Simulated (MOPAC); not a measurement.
**C3H5ClFI (SMILES FCC(Cl)CI) in MOPAC**

Wanted: vibrational wavenumbers of C3H5ClFI.

The results are computed with MOPAC 23.2.5.

7 further runs of the same task are left out: 7 that didn't finish.

## (1) Starting point

C3H5ClFI: 11 atoms, total charge 0, spin state singlet. SMILES: `FCC(Cl)CI`. All atoms were displaced at random from a relaxed shape.

Bond lengths: C2–C3 1.619 Å, C3–Cl4 1.920 Å, C3–C5 1.339 Å, C5–I6 2.341 Å, C2–H7 1.031 Å, C2–H8 0.928 Å, C3–H9 1.208 Å, C5–H10 1.009 Å, C5–H11 1.249 Å. Some angles: C2–C3–Cl4 105.9°, C2–C3–C5 120.7°, Cl4–C3–C5 110.2°, C3–C5–I6 114.7°, C2–C3–H9 90.2°, Cl4–C3–H9 100.7°, C5–C3–H9 125.6°, C3–C2–H7 115.7°, C3–C2–H8 111.3°, C3–C5–H10 114.0°. A long bond or contact: F1–C2 1.646 Å.

## (2) The input as written

File run.mop:

```
PM6-ORG FORCE THERMO ITRY=81 EPS=32.6 AUX(PRECISION=6) THREADS=1
frequencies of C3H5ClFI

F     -0.507438 1    -2.009343 1     0.752897 1
C     -1.079104 1    -0.874040 1    -0.292397 1
C     -0.200238 1     0.451294 1     0.009427 1
Cl    -0.808231 1     1.112252 1     1.706622 1
C      1.137263 1     0.405717 1    -0.015931 1
I      2.183767 1     2.493773 1    -0.174726 1
H     -2.058481 1    -0.842972 1     0.028513 1
H     -0.879002 1    -1.229128 1    -1.125677 1
H     -0.895974 1     1.090307 1    -0.743579 1
H      1.546947 1    -0.081724 1     0.766728 1
H      1.467211 1    -0.368861 1    -0.938712 1
```

Command:

```console
$ mopac run.mop
```

run.out:

```text
MOPAC v23.2.5
PM6-ORG CALCULATION RESULTS

 *  PM6-ORG    - The PM6-ORG Hamiltonian to be used
 *  EPS=32.6   - USE COSMO IMPLICIT SOLVATION MODEL
 *  FORCE      - FORCE CALCULATION SPECIFIED
 *  THREADS=1  - MULTI-THREADING NOT USED
 *  ITRY=      - DO A MAXIMUM OF    81 ITERATIONS FOR SCF
 *  AUX        - OUTPUT AUXILIARY INFORMATION
 *  THERMO     - THERMODYNAMIC QUANTITIES TO BE CALCULATED
PM6-ORG FORCE THERMO ITRY=81 EPS=32.6 AUX(PRECISION=6) THREADS=1
 frequencies of C3H5ClFI

   ATOM   CHEMICAL          X               Y               Z
  NUMBER   SYMBOL      (ANGSTROMS)     (ANGSTROMS)     (ANGSTROMS)

     1       F         -0.50743800  *  -2.00934300  *   0.75289700  *
     2       C         -1.07910400  *  -0.87404000  *  -0.29239700  *
     3       C         -0.20023800  *   0.45129400  *   0.00942700  *
     4      Cl         -0.80823100  *   1.11225200  *   1.70662200  *
     5       C          1.13726300  *   0.40571700  *  -0.01593100  *
     6       I          2.18376700  *   2.49377300  *  -0.17472600  *
     7       H         -2.05848100  *  -0.84297200  *   0.02851300  *
     8       H         -0.87900200  *  -1.22912800  *  -1.12567700  *
     9       H         -0.89597400  *   1.09030700  *  -0.74357900  *
    10       H          1.54694700  *  -0.08172400  *   0.76672800  *
    11       H          1.46721100  *  -0.36886100  *  -0.93871200  *

          CARTESIAN COORDINATES

    NO.       ATOM           X           Y           Z

     1         F         -0.5074     -2.0093      0.7529
     2         C         -1.0791     -0.8740     -0.2924
     3         C         -0.2002      0.4513      0.0094
     4        Cl         -0.8082      1.1123      1.7066
     5         C          1.1373      0.4057     -0.0159
     6         I          2.1838      2.4938     -0.1747
     7         H         -2.0585     -0.8430      0.0285
     8         H         -0.8790     -1.2291     -1.1257
     9         H         -0.8960      1.0903     -0.7436
    10         H          1.5469     -0.0817      0.7667
    11         H          1.4672     -0.3689     -0.9387

           Empirical Formula: C3 H5 F Cl I  =    11 atoms

      MOLECULAR POINT GROUP   :   C1

      RHF CALCULATION, NO. OF DOUBLY OCCUPIED LEVELS = 19

          HEAT OF FORMATION =       3.068242 KCALS/MOLE

          CARTESIAN COORDINATE DERIVATIVES

   NUMBER  ATOM         X            Y            Z

     1       F   -111.016742    -1.705383    -1.492307
     2       C    143.530571  -129.006904    69.848080
     3       C   -107.070744   170.762441   158.380261
     4      Cl     -5.481678     6.671638   -25.953535
     5       C     -9.128564   -67.762116  -178.711038
     6       I     28.320102    50.718564     4.331093
     7       H     -8.080321    20.012118    34.557208
     8       H    -24.397831    61.046576  -106.648301
     9       H     40.969730   -31.131989    -9.494422
    10       H     65.963239   -30.735610     4.572559
    11       H    -13.607762   -48.869335    50.610401

 DIPOLE           X         Y         Z       TOTAL
 POINT-CHG.     3.360    -3.199     3.419     5.763
 HYBRID        -0.166     0.399     0.035     0.434
 SUM            3.194    -2.800     3.455     5.475

          GRADIENT NORM = 437.56122

 THE GEOMETRY IS NOT AT A STATIONARY POINT ON THE POTENTIAL ENERGY SURFACE

 EITHER ADD 'LET' OR OPTIMIZE THE GEOMETRY SO THAT THE GEOMETRY IS AT A STATIONARY POINT.
 (FOR A TRANSITION STATE, USE 'TS', FOR A GROUND STATE DO A NORMAL GEOMETRY OPTIMIZATION)

          Gradient in FORCE is too large, geometry is not at a stationary point on the P.E.S.

 *                                                                                     *
 *     Error and normal termination messages reported in this calculation              *
 *                                                                                     *
 * Gradient in FORCE is too large, geometry is not at a stationary point on the P.E.S. *
 * JOB ENDED NORMALLY                                                                  *
 *                                                                                     *

 TOTAL JOB TIME:             0.04 SECONDS

 == MOPAC DONE ==
```

Run time: 0.06 s. Hardware: 1 thread of Arm Neoverse N1, shared host.

## (3) Diagnosis

The program broke off before the end.

The cause is that vibrations are asked for away from a stationary point.
